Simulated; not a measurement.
# MnGa3: a scan of the volume, part 3 of 4

This session on MnGa3 sets out to follow energy and moments against volume.

DFT PBE, scalar-relativistic, plane waves, PAW. The steps go on from the part before.

### Step 6. V/V0 = 1.04, start: ferromagnetic

Input file input.yaml:

```yaml
crystal:
  lattice:
    - [0.0, 3.2894277107, 3.2894277107]
    - [3.2894277107, 0.0, 3.2894277107]
    - [3.2894277107, 3.2894277107, 0.0]
  atoms:
    - { symbol: Ga, position: [0.25, 0.25, 0.25] }
    - { symbol: Ga, position: [0.75, 0.75, 0.75] }
    - { symbol: Ga, position: [0.5, 0.5, 0.5] }
    - { symbol: Mn, position: [0.0, 0.0, 0.0], spin: 4.0 }
basis:
  ecutwfc: 420
kpoints:
  mp_grid: { grid: [12, 12, 12] }
hamiltonian:
  xc: pbe
scf:
  occupations: { method: gaussian, width: 0.1 }
  lower_state_search: "off"
output:
  forces: true
  stress: true
  eigenvalues: true
  populations: true
magnetization:
  spin_polarized: true
```

The run is started by

```
$ dft run input.yaml --threads 1 --pin off --max-ram 2560MiB --backend cpu --events-out ev --progress --plain --runs-dir out
```

Standard output:

```text
Warning: RAYON_NUM_THREADS=1 ignored (pool sized by the plan → 1); use --threads N
Engine: dft, x86_64-unknown-linux-gnu
Pseudopotentials: kind: paw
Pseudopotential: Ga, paw, valence charge 13, recommended cutoff 420 eV (normal), Ga.paw
Pseudopotential: Mn, paw, valence charge 15, recommended cutoff 420 eV (normal), Mn.paw
Functional definition: PBE
  parameter kappa = 0.804
  parameter beta = 0.06672455060314922
  exchange = pbe_x(kappa = kappa, mu = beta*pi^2/3)
  correlation = pbe_c(beta = beta)
Crystal: 4 atoms, lattice volume = 71.185 Å³
Basis set: ecut = 420 eV, 1411 PW (Γ), exchange–correlation on 64×64×64 points (8 copies of the dense FFT grid, shifted against one another)
Bands: 35, of which v1, the nominal top of the filled ones, is band 27 counted from 1 (26 counted from 0)
Symmetry: 48 space group operations
Space group: Fm-3m (ITA 225), of the structure as read, at distance tolerance 4.1e-5 Å
Magnetic group: BNS 225.116 (UNI 1618), of the structure as read, at distance tolerance 4.1e-5 Å
k-points: 72 of 1728
Non-local potential: Ga, projectors of the file, l = 0: 2, l = 1: 2, l = 2: 3, l = 3: 1
Non-local potential: Mn, projectors of the file, l = 0: 3, l = 1: 2, l = 2: 3, l = 3: 1
PAW form: soft (Blöchl's): semilocal exchange-correlation on the pseudo side does not see the compensation charge
PAW one-centre angular grid: Ga, 590 points (default); XC on 64 Gauss nodes
PAW one-centre angular grid: Mn, 590 points (default); XC on 64 Gauss nodes
Initial density: superposition of atomic densities (chi_scale 0.1, normalization cell)
Starting moments: Σ|m| = 4 μB on 1 of 4 sites
Initial wavefunctions: pseudopotential atomic-orbital guess
Functional: x = pbe(κ = 0.804, μ = 0.2195149727645171), c = pbe(β = 0.06672455060314922)
SCF iter   1: F=—  HF=-15247.593137 eV  |F-HF|=—  |Δ(HF+E_count)|=         —  Δρ=5.23e-2 (↑2.43e-2 ↓5.23e-2)  dr2=5.16e0  dr2_m=1.58e-1  M=3.389 μB ∫|m|=3.565 μB  β_m=0.30  ethr=3.10e-3  ⟨swp⟩=4.8  Hψ=16881  notcnv=0  defer=6
preconditioner: auto → Kerker (q_TF=auto, 2.606 Å⁻¹)  [metal: Δε(μ)=0.005 eV  Ē_g=13.399 eV  σ=0.100 eV  W_gap=0.03  n_scr=14 (ndim 8)  ℏωp=29.8 eV  f_vac=0.000  D(μ)=4.18/eV (n_scr^D=50)]
spin=Collinear: Kerker preconditioning applied to the charge; magnetization (m = ρ↑ − ρ↓) channel mixes plain (no charge-response kernel on spin).
SCF iter   2: F=—  HF=-15247.220141 eV  |F-HF|=—  |Δ(HF+E_count)|=   3.73e-1  Δρ=1.72e-2 (↑1.72e-2 ↓1.45e-2)  dr2=5.12e-1  dr2_m=7.82e-3  M=3.871 μB ∫|m|=4.120 μB  β_m=0.30  ethr=3.10e-3  ⟨swp⟩=2.7  Hψ=8110  notcnv=0  defer=247
Mixer restart at iter 2: flushing history
spin-set hold released at iteration 2 (the charge has settled, or the pull on large starting moments outlasts its swing): the magnetisation degrees of freedom join the quasi-Newton model from the next iteration; the mixer history was flushed
SCF iter   3: F=—  HF=-15247.142256 eV  |F-HF|=—  |Δ(HF+E_count)|=   7.79e-2  Δρ=8.42e-3 (↑6.61e-3 ↓8.42e-3)  dr2=1.91e-1  dr2_m=3.89e-3  M=3.768 μB ∫|m|=4.025 μB  β_m=0.31  ethr=9.48e-4  ⟨swp⟩=2.6  Hψ=8132  notcnv=0  defer=246
SCF iter   4: F=—  HF=-15247.126493 eV  |F-HF|=—  |Δ(HF+E_count)|=   1.58e-2  Δρ=5.62e-3 (↑5.29e-3 ↓5.62e-3)  dr2=7.98e-2  dr2_m=1.65e-3  M=3.798 μB ∫|m|=4.073 μB  β_m=0.57  ethr=3.54e-4  ⟨swp⟩=1.7  Hψ=5409  notcnv=0  defer=247
SCF iter   5: F=—  HF=-15247.111090 eV  |F-HF|=—  |Δ(HF+E_count)|=   1.54e-2  Δρ=2.44e-3 (↑1.32e-3 ↓2.44e-3)  dr2=8.64e-3  dr2_m=5.75e-4  M=3.818 μB ∫|m|=4.143 μB  β_m=0.73  ethr=1.48e-4  ⟨swp⟩=2.9  Hψ=9361  notcnv=0  defer=247
SCF iter   6: F=—  HF=-15247.110998 eV  |F-HF|=—  |Δ(HF+E_count)|=   9.25e-5  Δρ=1.18e-3 (↑6.92e-4 ↓1.18e-3)  dr2=1.74e-3  dr2_m=1.44e-4  M=3.822 μB ∫|m|=4.158 μB  β_m=0.64  ethr=1.60e-5  ⟨swp⟩=2.0  Hψ=8378  notcnv=0  defer=246
SCF iter   7: F=—  HF=-15247.110378 eV  |F-HF|=—  |Δ(HF+E_count)|=   6.20e-4  Δρ=3.01e-4 (↑3.01e-4 ↓2.22e-4)  dr2=1.12e-4  dr2_m=1.98e-6  M=3.818 μB ∫|m|=4.154 μB  β_m=0.82  ethr=3.22e-6  ⟨swp⟩=2.0  Hψ=7797  notcnv=0  defer=246
SCF iter   8: F=—  HF=-15247.110405 eV  |F-HF|=—  |Δ(HF+E_count)|=   2.74e-5  Δρ=1.91e-4 (↑1.74e-4 ↓1.91e-4)  dr2=7.68e-5  dr2_m=3.69e-7  M=3.818 μB ∫|m|=4.154 μB  β_m=0.91  ethr=2.07e-7  ⟨swp⟩=1.4  Hψ=4912  notcnv=0  defer=246
SCF iter   9: F=—  HF=-15247.110402 eV  |F-HF|=—  |Δ(HF+E_count)|=   2.73e-6  Δρ=4.45e-5 (↑2.10e-5 ↓4.45e-5)  dr2=3.60e-6  dr2_m=1.16e-7  M=3.819 μB ∫|m|=4.155 μB  β_m=0.96  ethr=1.42e-7  ⟨swp⟩=1.8  Hψ=5434  notcnv=0  defer=246
SCF iter  10: F=—  HF=-15247.110402 eV  |F-HF|=—  |Δ(HF+E_count)|=   1.12e-7  Δρ=7.86e-6 (↑7.02e-6 ↓7.86e-6)  dr2=1.52e-7  dr2_m=6.43e-10  M=3.819 μB ∫|m|=4.155 μB  β_m=0.78  ethr=6.66e-9  ⟨swp⟩=2.6  Hψ=8305  notcnv=0  defer=246
iter 11 met the thresholds in force, and the SCF goes on: an eigenvalue changes by 0.70 meV, over its tolerance of 0.50 meV (output.eigenvalues, Limitations)
SCF iter  11: F=-15247.110402 eV  HF=-15247.110402 eV  |F-HF|=2.17e-8  |Δ(HF+E_count)|=   9.36e-8  Δρ=3.34e-6 (↑2.46e-6 ↓3.34e-6)  dr2=1.52e-8  dr2_m=4.63e-10  M=3.819 μB ∫|m|=4.155 μB  β_m=0.72  ethr=1.85e-10  ⟨swp⟩=8.9  Hψ=21443  notcnv=0
SCF iter  12: F=-15247.110402 eV  HF=-15247.110402 eV  |F-HF|=1.02e-9  |Δ(HF+E_count)|=   5.98e-9  Δρ=1.62e-6 (↑7.22e-7 ↓1.62e-6)  dr2=2.07e-9  dr2_m=3.66e-10  M=3.819 μB ∫|m|=4.155 μB  ethr=2.82e-11  ⟨swp⟩=1.9  Hψ=15078  notcnv=0
SCF 1 converged in 12 iterations: F = -15247.110402 eV  dr2 = 2.07e-9
SCF converged after 12 iterations
an eigenvalue changed by more than its tolerance at an iteration that met the thresholds in force, so the SCF went on 1 time: the last check found none over its tolerance
Magnetization: 3.8191 μB (28.9096 up, 25.0904 down)
Absolute magnetization: 4.1520 μB (∫|ρ↑−ρ↓|, with the PAW one-centre terms)
Spin contamination: 0.2822 ħ² per cell (⟨S²⟩ above its minimum at these occupations)
Per-site moments (μB) at R_I (Å): [(-0.028231165444102507, 1.1751002840687095), (-0.028231165444102382, 1.1751002840687095), (-0.011425476809260648, 1.1751002840687095), (3.7692360748842817, 1.1751002840687095)]
Free energy (F): -15247.110402 eV
Harris-Foulkes:  -15247.110402 eV  (|F-HF|=1.02e-9)
Internal energy: -15247.099318 eV  (E = F + TS)
E sigma→0 (E₀):  -15247.104860 eV
Entropy (-TS):   -0.011084 eV (-2.771 meV/atom)
Fermi energy:    10.954359 eV
--- Per-component energies (eV) ---
  E_band       = -362.671785
  E_kinetic    = 644.983904
  E_local      = -7333.689652  (includes V_loc(G=0)·N_el)
  E_nonlocal   = 1517.383901
  E_hartree    = 3325.946015
  E_xc         = -319.346257
  E_vxc        = -316.678407  (∫ρ·V_xc dr)
  E_paw        = -7263.444689  (= ΣΔE_a)
  E_vpaw       = -1526.561708  (= ΣTr[D̂ρ^β])
  E_aug_tail   = -0.000343  (compensation charges beyond the density's cutoff)
  E_ewald      = -5818.932195
  E_smearing   = -0.011084  (= −TS)
  E_closure    = 0.000000  (closes the sum)
  Σ components = -15247.110402   (vs F -15247.110402, Δ=0.00e0)
--- Forces (eV/Å), atoms counted from 1 ---
  atom   1  Ga     0.00000000     0.00000000    -0.00000000
  atom   2  Ga     0.00000000    -0.00000000    -0.00000000
  atom   3  Ga     0.00000000    -0.00000000     0.00000000
  atom   4  Mn    -0.00000000     0.00000000    -0.00000000
  max |Σ_I F_I| component: 4.63e-17 eV/Å
--- Stress (GPa, compression-positive) ---
       -2.009649       0.000000       0.000000
        0.000000      -2.009649       0.000000
        0.000000       0.000000      -2.009649
  P = ⅓ Tr σ = -2.0096 GPa (-20.096 kbar)
--- Band table (eV; the first three rows and the last of 144) ---
  k-point 0 ↑: bands = ["-70.4272", "-39.1806", "-39.1806", "-39.1806", "-4.0628", "-4.0628", "-4.0349", "-4.0349", "-4.0349", "-3.9146", "-3.9146", "-3.9146", "-3.8182", "-3.8182", "-3.7618", "-3.7618", "-3.7618", "-3.7481", "-3.7481", "0.1314", "7.5533", "7.5533", "7.5533", "8.1647", "8.1647", "8.9325", "10.6820", "11.5354", "11.5354", "11.5354", "12.4699", "12.4699", "12.4699", "13.8952", "13.8952"]
  k-point 1 ↑: bands = ["-70.4272", "-39.1806", "-39.1806", "-39.1806", "-4.0593", "-4.0593", "-4.0385", "-4.0376", "-4.0376", "-3.9111", "-3.9111", "-3.9066", "-3.8186", "-3.8186", "-3.7669", "-3.7654", "-3.7654", "-3.7474", "-3.7474", "0.2047", "7.2721", "7.5642", "7.5642", "8.1410", "8.1410", "9.0903", "9.9933", "11.4001", "11.4001", "11.5761", "12.6253", "12.6253", "13.0871", "13.8172", "13.8172"]
  k-point 2 ↑: bands = ["-70.4272", "-39.1806", "-39.1806", "-39.1806", "-4.0501", "-4.0501", "-4.0456", "-4.0436", "-4.0436", "-3.9019", "-3.9019", "-3.8867", "-3.8202", "-3.8202", "-3.7818", "-3.7739", "-3.7739", "-3.7469", "-3.7469", "0.4244", "6.5935", "7.5832", "7.5832", "8.0939", "8.0939", "9.0916", "9.3467", "11.1870", "11.1870", "11.5108", "12.6032", "12.6032", "13.4348", "14.0089", "14.0089"]
  k-point 71 ↓: bands = ["-66.4557", "-35.2825", "-35.2825", "-35.2824", "-4.0714", "-4.0645", "-4.0645", "-4.0088", "-3.9755", "-3.8846", "-3.8846", "-3.8814", "-3.8391", "-3.8351", "-3.8048", "-3.8048", "-3.7736", "-3.7736", "-3.7253", "3.9954", "4.2230", "4.2230", "6.4300", "10.3300", "10.3300", "11.3342", "11.4142", "12.0122", "12.6805", "13.3280", "13.3280", "14.4575", "17.1483", "18.3809", "18.5056"]
--- Löwdin populations: 4 sites ---
  site symbol       q [e]    m [muB]
     0     Ga     13.3144    -0.0443
     1     Ga     13.3144    -0.0443
     2     Ga     13.1328    -0.0216
     3     Mn     14.0920     3.9071
  spilling = 0.002713 (of n_electrons = 54.000000)
```

It took 16 s on 1 thread of Intel Xeon 6975P-C (Granite Rapids), shared host; peak memory 0.57 GiB.

Result: -3811.7762 eV/atom at zero smearing, pressure -2.01 GPa and no gap on the mesh. Site moments in spheres: Mn +3.77 μB; cell moment 3.82 μB.

### Step 7. V/V0 = 1.1, start: ferromagnetic

Edit input.yaml of step 6 so:

```diff
@@ -2,5 +2,5 @@
   lattice:
-    - [0.0, 3.2894277107, 3.2894277107]
-    - [3.2894277107, 0.0, 3.2894277107]
-    - [3.2894277107, 3.2894277107, 0.0]
+    - [0.0, 3.3515069832, 3.3515069832]
+    - [3.3515069832, 0.0, 3.3515069832]
+    - [3.3515069832, 3.3515069832, 0.0]
   atoms:
```

The run is started by

```
$ dft run input.yaml --threads 1 --pin off --max-ram 2560MiB --backend cpu --events-out ev --progress --plain --runs-dir out
```

Standard output:

```text
Warning: RAYON_NUM_THREADS=1 ignored (pool sized by the plan → 1); use --threads N
[... 9 set-up lines as earlier in the session ...]
Crystal: 4 atoms, lattice volume = 75.292 Å³
Basis set: ecut = 420 eV, 1459 PW (Γ), exchange–correlation on 64×64×64 points (8 copies of the dense FFT grid, shifted against one another)
Bands: 35, of which v1, the nominal top of the filled ones, is band 27 counted from 1 (26 counted from 0)
[... 1 set-up line as earlier in the session ...]
Space group: Fm-3m (ITA 225), of the structure as read, at distance tolerance 4.2e-5 Å
Magnetic group: BNS 225.116 (UNI 1618), of the structure as read, at distance tolerance 4.2e-5 Å
k-points: 72 of 1728
[... 6 set-up lines as earlier in the session ...]
Starting moments: Σ|m| = 4 μB on 1 of 4 sites
[... 2 set-up lines as earlier in the session ...]
SCF iter   1: F=—  HF=-15247.470764 eV  |F-HF|=—  |Δ(HF+E_count)|=         —  Δρ=4.75e-2 (↑2.61e-2 ↓4.75e-2)  dr2=4.99e0  dr2_m=1.01e-1  M=3.445 μB ∫|m|=3.647 μB  β_m=0.30  ethr=3.10e-3  ⟨swp⟩=4.9  Hψ=16918  notcnv=0  defer=6
preconditioner: auto → Kerker (q_TF=auto, 2.581 Å⁻¹)  [metal: Δε(μ)=0.009 eV  Ē_g=13.227 eV  σ=0.100 eV  W_gap=0.05  n_scr=14 (ndim 8)  ℏωp=29.0 eV  f_vac=0.000  D(μ)=4.04/eV (n_scr^D=50)]
spin=Collinear: Kerker preconditioning applied to the charge; magnetization (m = ρ↑ − ρ↓) channel mixes plain (no charge-response kernel on spin).
SCF iter   2: F=—  HF=-15247.124586 eV  |F-HF|=—  |Δ(HF+E_count)|=   3.46e-1  Δρ=1.75e-2 (↑1.32e-2 ↓1.75e-2)  dr2=5.20e-1  dr2_m=1.22e-2  M=3.987 μB ∫|m|=4.232 μB  β_m=0.30  ethr=3.10e-3  ⟨swp⟩=2.6  Hψ=8242  notcnv=0  defer=239
Mixer restart at iter 2: flushing history
spin-set hold released at iteration 2 (the charge has settled, or the pull on large starting moments outlasts its swing): the magnetisation degrees of freedom join the quasi-Newton model from the next iteration; the mixer history was flushed
SCF iter   3: F=—  HF=-15247.049539 eV  |F-HF|=—  |Δ(HF+E_count)|=   7.50e-2  Δρ=7.36e-3 (↑7.36e-3 ↓6.71e-3)  dr2=1.65e-1  dr2_m=3.87e-3  M=3.857 μB ∫|m|=4.137 μB  β_m=0.30  ethr=9.62e-4  ⟨swp⟩=2.5  Hψ=8529  notcnv=0  defer=249
SCF iter   4: F=—  HF=-15247.037665 eV  |F-HF|=—  |Δ(HF+E_count)|=   1.19e-2  Δρ=5.81e-3 (↑5.06e-3 ↓5.81e-3)  dr2=6.73e-2  dr2_m=4.82e-3  M=3.901 μB ∫|m|=4.193 μB  β_m=0.42  ethr=3.06e-4  ⟨swp⟩=1.6  Hψ=5412  notcnv=0  defer=248
SCF iter   5: F=—  HF=-15247.030342 eV  |F-HF|=—  |Δ(HF+E_count)|=   7.32e-3  Δρ=3.65e-3 (↑2.08e-3 ↓3.65e-3)  dr2=1.73e-2  dr2_m=1.96e-3  M=3.936 μB ∫|m|=4.265 μB  β_m=0.64  ethr=1.25e-4  ⟨swp⟩=2.6  Hψ=8247  notcnv=0  defer=251
SCF iter   6: F=—  HF=-15247.029408 eV  |F-HF|=—  |Δ(HF+E_count)|=   9.34e-4  Δρ=1.02e-3 (↑6.08e-4 ↓1.02e-3)  dr2=1.78e-3  dr2_m=9.63e-5  M=3.951 μB ∫|m|=4.305 μB  β_m=0.57  ethr=3.19e-5  ⟨swp⟩=2.0  Hψ=8887  notcnv=0  defer=254
SCF iter   7: F=—  HF=-15247.028944 eV  |F-HF|=—  |Δ(HF+E_count)|=   4.65e-4  Δρ=2.61e-4 (↑2.27e-4 ↓2.61e-4)  dr2=8.33e-5  dr2_m=1.36e-6  M=3.945 μB ∫|m|=4.300 μB  β_m=0.78  ethr=3.29e-6  ⟨swp⟩=2.0  Hψ=7708  notcnv=0  defer=254
SCF iter   8: F=—  HF=-15247.028983 eV  |F-HF|=—  |Δ(HF+E_count)|=   3.97e-5  Δρ=1.98e-4 (↑9.34e-5 ↓1.98e-4)  dr2=3.97e-5  dr2_m=3.15e-6  M=3.944 μB ∫|m|=4.299 μB  β_m=0.89  ethr=1.54e-7  ⟨swp⟩=1.9  Hψ=5470  notcnv=0  defer=256
SCF iter   9: F=—  HF=-15247.028984 eV  |F-HF|=—  |Δ(HF+E_count)|=   9.79e-8  Δρ=5.15e-5 (↑4.92e-5 ↓5.15e-5)  dr2=8.96e-6  dr2_m=3.81e-8  M=3.945 μB ∫|m|=4.300 μB  β_m=0.95  ethr=7.35e-8  ⟨swp⟩=1.9  Hψ=6910  notcnv=0  defer=256
SCF iter  10: F=—  HF=-15247.028983 eV  |F-HF|=—  |Δ(HF+E_count)|=   4.79e-7  Δρ=1.88e-5 (↑1.88e-5 ↓1.36e-5)  dr2=7.93e-7  dr2_m=8.92e-9  M=3.945 μB ∫|m|=4.299 μB  β_m=0.72  ethr=1.66e-8  ⟨swp⟩=2.1  Hψ=7974  notcnv=0  defer=256
SCF iter  11: F=-15247.028983 eV  HF=-15247.028983 eV  |F-HF|=1.41e-8  |Δ(HF+E_count)|=   2.52e-7  Δρ=5.87e-6 (↑2.54e-6 ↓5.87e-6)  dr2=2.55e-8  dr2_m=7.96e-9  M=3.945 μB ∫|m|=4.299 μB  ethr=1.85e-10  ⟨swp⟩=7.5  Hψ=23228  notcnv=0
SCF 1 converged in 11 iterations: F = -15247.028983 eV  dr2 = 2.55e-8
SCF converged after 11 iterations
Magnetization: 3.9446 μB (28.9723 up, 25.0277 down)
Absolute magnetization: 4.2969 μB (∫|ρ↑−ρ↓|, with the PAW one-centre terms)
Spin contamination: 0.2940 ħ² per cell (⟨S²⟩ above its minimum at these occupations)
Per-site moments (μB) at R_I (Å): [(-0.02994901985061595, 1.1972772027200103), (-0.029949019850615884, 1.1972772027200103), (-0.01646983904237987, 1.1972772027200103), (3.911915627104218, 1.1972772027200103)]
Free energy (F): -15247.028983 eV
Harris-Foulkes:  -15247.028983 eV  (|F-HF|=1.41e-8)
Internal energy: -15247.015593 eV  (E = F + TS)
E sigma→0 (E₀):  -15247.022288 eV
Entropy (-TS):   -0.013389 eV (-3.347 meV/atom)
Fermi energy:    10.166121 eV
--- Per-component energies (eV) ---
  E_band       = -402.463892
  E_kinetic    = 642.203821
  E_local      = -7507.420019  (includes V_loc(G=0)·N_el)
  E_nonlocal   = 1517.518092
  E_hartree    = 3393.234380
  E_xc         = -318.068514
  E_vxc        = -314.879660  (∫ρ·V_xc dr)
  E_paw        = -7263.333776  (= ΣΔE_a)
  E_vpaw       = -1526.349406  (= ΣTr[D̂ρ^β])
  E_aug_tail   = -0.000261  (compensation charges beyond the density's cutoff)
  E_ewald      = -5711.149314
  E_smearing   = -0.013389  (= −TS)
  E_closure    = 0.000000  (closes the sum)
  Σ components = -15247.028983   (vs F -15247.028983, Δ=0.00e0)
--- Forces (eV/Å), atoms counted from 1 ---
  atom   1  Ga     0.00000000     0.00000000     0.00000000
  atom   2  Ga     0.00000000     0.00000000     0.00000000
  atom   3  Ga     0.00000000    -0.00000000     0.00000000
  atom   4  Mn    -0.00000000     0.00000000    -0.00000000
  max |Σ_I F_I| component: 1.11e-16 eV/Å
--- Stress (GPa, compression-positive) ---
       -4.214819      -0.000000      -0.000000
       -0.000000      -4.214819       0.000000
       -0.000000      -0.000000      -4.214819
  P = ⅓ Tr σ = -4.2148 GPa (-42.148 kbar)
--- Band table (eV; the first three rows and the last of 144) ---
  k-point 0 ↑: bands = ["-71.3413", "-40.0909", "-40.0909", "-40.0909", "-4.7630", "-4.7630", "-4.7403", "-4.7403", "-4.7403", "-4.6378", "-4.6378", "-4.6378", "-4.5544", "-4.5544", "-4.5060", "-4.5060", "-4.5060", "-4.4965", "-4.4965", "-0.2497", "6.7966", "6.7966", "6.7966", "7.3203", "7.3203", "7.9702", "9.6162", "10.8014", "10.8014", "10.8014", "11.5736", "11.5736", "11.5736", "13.0006", "13.0006"]
  k-point 1 ↑: bands = ["-71.3413", "-40.0909", "-40.0909", "-40.0909", "-4.7600", "-4.7600", "-4.7435", "-4.7427", "-4.7427", "-4.6348", "-4.6348", "-4.6308", "-4.5548", "-4.5548", "-4.5105", "-4.5096", "-4.5096", "-4.4953", "-4.4953", "-0.1795", "6.5306", "6.8072", "6.8072", "7.3013", "7.3013", "8.1231", "9.0682", "10.6358", "10.6358", "10.6760", "11.7610", "11.7610", "12.2225", "12.9213", "12.9213"]
  k-point 2 ↑: bands = ["-71.3413", "-40.0910", "-40.0909", "-40.0909", "-4.7525", "-4.7525", "-4.7496", "-4.7477", "-4.7477", "-4.6270", "-4.6270", "-4.6134", "-4.5563", "-4.5563", "-4.5234", "-4.5174", "-4.5174", "-4.4943", "-4.4943", "0.0309", "5.9005", "6.8268", "6.8268", "7.2632", "7.2632", "8.1948", "8.3995", "10.3944", "10.3944", "10.5817", "11.7738", "11.7738", "12.4658", "13.1030", "13.1030"]
  k-point 71 ↓: bands = ["-67.2359", "-36.0607", "-36.0607", "-36.0606", "-4.7738", "-4.7659", "-4.7659", "-4.7170", "-4.6886", "-4.6134", "-4.6134", "-4.6086", "-4.5737", "-4.5718", "-4.5444", "-4.5444", "-4.5168", "-4.5168", "-4.4747", "3.4466", "3.6456", "3.6456", "5.8864", "9.6310", "9.6310", "10.6057", "10.6679", "11.2303", "11.7569", "12.4071", "12.4071", "13.5182", "16.1153", "17.2457", "17.4162"]
--- Löwdin populations: 4 sites ---
  site symbol       q [e]    m [muB]
     0     Ga     13.3268    -0.0474
     1     Ga     13.3268    -0.0474
     2     Ga     13.1407    -0.0302
     3     Mn     14.0603     4.0462
  spilling = 0.002693 (of n_electrons = 54.000000)
```

It took 14 s on 1 thread of Intel Xeon 6975P-C (Granite Rapids), shared host; peak memory 0.59 GiB.

Read-out: -3811.7556 eV/atom at zero smearing, pressure -4.21 GPa and no gap on the mesh. Site moments in spheres: Mn +3.91 μB; cell moment 3.94 μB.

(Part 3 of 4 ends here.)
